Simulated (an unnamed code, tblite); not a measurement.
# ScCuSe2 with GFN1-xTB from a Python script

These are simulated results from tblite 0.8.0, not measurements. The cell was built from a prototype and was relaxed with r2SCAN in plane waves (unnamed code). It may be hypothetical. All runs are without spin polarisation.

Space group I4_1/amd (No. 141), tetragonal; a = 5.361 Å, c = 10.978 Å in the conventional setting, 19.72 Å³ an atom. Around Cu lie 6 Se at 2.68–2.78 Å; around Se lie 3 Cu at 2.68–2.78 Å and 3 Sc at 2.68–2.71 Å; around Sc lie 6 Se at 2.68–2.71 Å.

tblite solves periodic systems at the zone centre alone, so the script builds a cluster of 2×2×1 conventional cells (64 atoms), which folds in a coarse mesh of k points.

run.py reads:

```python
import json
from ase import Atoms
from ase.build import make_supercell
from ase.units import Bohr, GPa, Hartree
from tblite.interface import Calculator

atoms = Atoms(['Cu', 'Se', 'Cu', 'Se', 'Sc', 'Se', 'Sc', 'Se'],
              cell=[[-2.68025441, 2.68025441, 5.48896841], [2.68025441, -2.68025441, 5.48896841], [2.68025441, 2.68025441, -5.48896841]],
              scaled_positions=[[0.75, 0.25, 0.5], [0.496727676, -0.003272324, 0.5], [0.0, 0.0, 0.0], [0.746727676, 0.746727676, 0.0], [0.25, 0.75, 0.5], [0.003272324, 0.503272324, 0.5], [0.5, 0.5, 0.0], [0.253272324, 0.253272324, 0.0]],
              pbc=True)
cluster = make_supercell(atoms, [[0, 2, 2], [2, 0, 2], [1, 1, 0]])
calc = Calculator('GFN1-xTB', cluster.numbers, cluster.positions / Bohr, lattice=cluster.cell[:] / Bohr, periodic=cluster.pbc)
calc.set('temperature', 0.02 / Hartree)
calc.set('max-iter', 150)
res = calc.singlepoint()
levels = res.get('orbital-energies') * Hartree
nv = round(res.get('orbital-occupations').sum() / 2)
cells = len(cluster) // len(atoms)
out = {'energy_per_cell': res.get('energy') * Hartree / cells, 'homo': levels[nv - 1], 'lumo': levels[nv],
       'stress': (-res.get('virial') * Hartree / cluster.get_volume() / GPa).tolist(), 'charges': res.get('charges')[:len(atoms)].tolist(), 'electrons': 2 * nv / cells}
json.dump(out, open('results.json', 'w'))
for key, value in out.items():
    print(key, value)
```

Command: `python run.py`.

Output:

```
------------------------------------------------------------
  cycle        total energy    energy error   density error
------------------------------------------------------------
      1     -197.6634597056  -1.9710689E+02   8.0354912E-01
      2     -203.2910434248  -5.6275837E+00   1.5070684E+00
      3     -199.6151500956   3.6758933E+00   5.4192074E-01
      4     -199.7332543383  -1.1810424E-01   3.5111927E-01
      5     -200.5984798208  -8.6522548E-01   2.9531696E-01
      6     -200.6106753125  -1.2195492E-02   2.9437770E-01
      7     -200.5237673395   8.6907973E-02   3.0859394E-01
      8     -200.3204721814   2.0329516E-01   3.3570867E-01
      9     -199.9093218319   4.1115035E-01   3.9189535E-01
     10     -201.6874934307  -1.7781716E+00   9.0610293E-02
     11     -201.3786885752   3.0880486E-01   1.7712068E-01
     12     -201.4028964737  -2.4207898E-02   1.5900820E-01
     13     -201.5863413939  -1.8344492E-01   1.0999846E-01
     14     -201.7242024907  -1.3786110E-01   5.6927596E-02
     15     -201.7600188875  -3.5816397E-02   2.3099550E-02
     16     -201.7604042593  -3.8537185E-04   2.2912659E-02
     17     -201.7720289703  -1.1624711E-02   2.0001654E-02
     18     -201.7740134275  -1.9844572E-03   2.0155168E-02
     19     -201.7739610396   5.2387926E-05   2.0433268E-02
     20     -201.7534714326   2.0489607E-02   3.1635196E-02
     21     -201.7592132821  -5.7418495E-03   2.8077576E-02
     22     -201.7658006081  -6.5873260E-03   2.3754054E-02
     23     -201.7606742977   5.1263104E-03   3.0846003E-02
     24     -201.7625820814  -1.9077837E-03   3.3652231E-02
     25     -201.7836418561  -2.1059775E-02   1.5000041E-02
     26     -201.7845280869  -8.8623074E-04   1.4070336E-02
     27     -201.7798888701   4.6392167E-03   2.2017091E-02
     28     -201.7744363661   5.4525040E-03   2.9035400E-02
     29     -201.7733924744   1.0438918E-03   3.0524341E-02
     30     -201.7733075607   8.4913620E-05   3.0657916E-02
     31     -201.7750977485  -1.7901877E-03   2.8305086E-02
     32     -201.7786968839  -3.5991354E-03   2.3495294E-02
     33     -201.7816176826  -2.9207986E-03   1.9387394E-02
     34     -201.7886619247  -7.0442422E-03   3.5612740E-03
     35     -201.7887473365  -8.5411745E-05   3.3747579E-03
     36     -201.7887369331   1.0403418E-05   5.1362323E-03
     37     -201.7887505195  -1.3586414E-05   5.1089330E-03
     38     -201.7887825046  -3.1985103E-05   4.9160699E-03
     39     -201.7890205629  -2.3805828E-04   2.1492245E-03
     40     -201.7890538862  -3.3323374E-05   1.6174539E-03
     41     -201.7891169027  -6.3016468E-05   9.9907917E-04
     42     -201.7891572684  -4.0365657E-05   6.4073881E-04
     43     -201.7891569762   2.9213592E-07   9.0738089E-04
     44     -201.7891561902   7.8601335E-07   9.2221581E-04
     45     -201.7891624539  -6.2637077E-06   6.3143317E-04
     46     -201.7891608392   1.6147016E-06   7.5974721E-04
     47     -201.7891654920  -4.6527309E-06   5.2775095E-04
     48     -201.7891706042  -5.1122211E-06   1.9308111E-04
     49     -201.7891710881  -4.8388216E-07   1.3390888E-04
     50     -201.7891712615  -1.7341179E-07   1.0082696E-04
     51     -201.7891715252  -2.6369119E-07   4.0031790E-05
     52     -201.7891715179   7.2510034E-09   4.1272934E-05
     53     -201.7891715456  -2.7651168E-08   2.6821824E-05
     54     -201.7891715583  -1.2734262E-08   8.9916957E-06
------------------------------------------------------------

energy_per_cell -686.3703803512727
homo -8.03100515365566
lumo -8.031004153907183
stress [[-1.844516401357029, -6.374541329328394e-09, 3.6882925230079185e-06], [-6.374541271615841e-09, -1.8445109000739137, 8.954079522734263e-07], [3.6882925230967633e-06, 8.954079522199562e-07, -5.130491264584477]]
charges [-0.025700696741223883, -0.14361140833913574, -0.025713369579899337, -0.14362071121221365, 0.31287629460432287, -0.1436079529692278, 0.312940576890262, -0.1436138599075813]
electrons 52.0
```

The cycle table is in hartree for the whole cluster, and the lines after it are in eV (the energy for one cell). The printed stress is in GPa and positive in compression, and the pressure is its mean diagonal.

GFN1-xTB gives no gap at the points read. On the same cell, plane-wave PBE (unnamed code, 6×6×6 k points and the special points) gives no gap (an overlap of 0.13 eV at the points read) and r2SCAN no gap at the points read; on shared hosts these took about 29 and 68 core-seconds on the 8-atom cell.

The same script was run on cells scaled at fixed shape and fractional coordinates:

```
volume (Å³/atom)  energy (meV/atom)  pressure (GPa, positive in compression)  gap (eV)
           17.35               18.9                                     6.30      0.00
           18.53               -7.5                                     1.09      0.00
           19.72                0.0                                    -2.94      0.00
           20.90               33.9                                    -6.10      0.00
           22.08               88.6                                    -8.60      0.00
```

A Birch-Murnaghan fit puts the minimum at 18.83 Å³/atom, 4.5 % below the given cell, with a bulk modulus of 68.3 GPa at fixed shape.

xTB was fitted mostly to molecules, and a small cluster samples few k points, so gaps, pressures and kinks along a curve can be far from a solid's.

The runs are scalar-relativistic, without spin-orbit coupling.
